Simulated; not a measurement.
# C10H11N3S (dimethylphenylsulfonium dicyanamide): the cost of one run

Program: an electronic-structure code, Gaussian basis. Level of theory: the settings change from run to run. These are calculated values, not measurements.

4 further runs of the same task are left out: 4 that didn't finish.

### Step 1. The geometry

The structure was relaxed beforehand with PBE-D4/def2-SVP.

25 atoms, charge 0, spin multiplicity 1.

Atoms are counted from 1 here; the program's logs count them from 0.

Bond lengths: C1–S2 1.819 Å, C1–H10 1.105 Å, C1–H11 1.107 Å, C1–H12 1.105 Å, S2–C3 1.842 Å, S2–C4 1.793 Å, C3–H13 1.107 Å, C3–H14 1.106 Å, C3–H15 1.106 Å, C4–C5 1.405 Å, C4–C9 1.407 Å, C5–C6 1.403 Å, C5–H16 1.098 Å, C6–C7 1.402 Å, C6–H17 1.099 Å, C7–C8 1.407 Å, C7–H18 1.100 Å, C8–C9 1.400 Å and more. Angles: S2–C1–H10 105.2°, S2–C1–H11 105.3°, S2–C1–H12 110.7°, H10–C1–H11 109.0°, H10–C1–H12 113.2°, H11–C1–H12 112.7°, C1–S2–C3 99.0°, C1–S2–C4 104.9°, C3–S2–C4 100.8°, S2–C3–H13 106.8°, S2–C3–H14 106.7°, S2–C3–H15 111.5°, H13–C3–H14 109.8°, H13–C3–H15 111.3°, H14–C3–H15 110.7°, S2–C4–C5 116.0°, S2–C4–C9 122.1°, C5–C4–C9 121.9° and more.

### Step 2. wB97X-V/6-31G*

This run has coordinates scaled by 1.12, finite nuclei.

in.yaml

```yaml
crystal:
  periodic: [false, false, false]
  atoms:
    - {symbol: C, position_ang: [2.267621, 1.325232, 0.311828]}
    - {symbol: S, position_ang: [1.369319, -0.222400, -0.662289]}
    - {symbol: C, position_ang: [1.549177, 0.465215, -2.599068]}
    - {symbol: C, position_ang: [-0.597358, 0.040322, -0.349743]}
    - {symbol: C, position_ang: [-1.445626, -1.269342, -0.148564]}
    - {symbol: C, position_ang: [-2.988556, -1.132465, 0.116738]}
    - {symbol: C, position_ang: [-3.660963, 0.285235, 0.173092]}
    - {symbol: C, position_ang: [-2.794816, 1.585070, -0.031739]}
    - {symbol: C, position_ang: [-1.252714, 1.472511, -0.293737]}
    - {symbol: H, position_ang: [1.808461, 1.297172, 1.460516]}
    - {symbol: H, position_ang: [3.471739, 1.033704, 0.350287]}
    - {symbol: H, position_ang: [2.052745, 2.394482, -0.272454]}
    - {symbol: H, position_ang: [2.760577, 0.482853, -2.862890]}
    - {symbol: H, position_ang: [0.975185, -0.359142, -3.323103]}
    - {symbol: H, position_ang: [1.044351, 1.588798, -2.730628]}
    - {symbol: H, position_ang: [-0.916921, -2.380035, -0.144448]}
    - {symbol: H, position_ang: [-3.652083, -2.151465, 0.311187]}
    - {symbol: H, position_ang: [-4.869657, 0.384549, 0.391582]}
    - {symbol: H, position_ang: [-3.321706, 2.697867, 0.022433]}
    - {symbol: H, position_ang: [-0.579300, 2.493779, -0.438795]}
    - {symbol: N, position_ang: [4.267405, -1.532433, 1.598828]}
    - {symbol: C, position_ang: [2.977685, -1.574193, 1.922431]}
    - {symbol: N, position_ang: [1.534572, -1.350649, 2.147055]}
    - {symbol: C, position_ang: [0.521772, -2.386036, 2.429531]}
    - {symbol: N, position_ang: [-0.520932, -3.188650, 2.621926]}
basis:
  gaussian: {orbitals: "6-31G*", nuclear_model: gaussian}
hamiltonian: {xc: {name: wB97X-V}}
scf: {omitted_lower_state_checks: [starts]}
```

Command:

```
> dft run in.yaml --threads 4 --pin off --events-out ev --progress --plain --max-ram 6963MiB
```

**Question.** How long does this run take on 4 threads of Arm Neoverse V2, shared host, and how much memory does it need?

About 20 s, with a peak of 1.3 GiB.
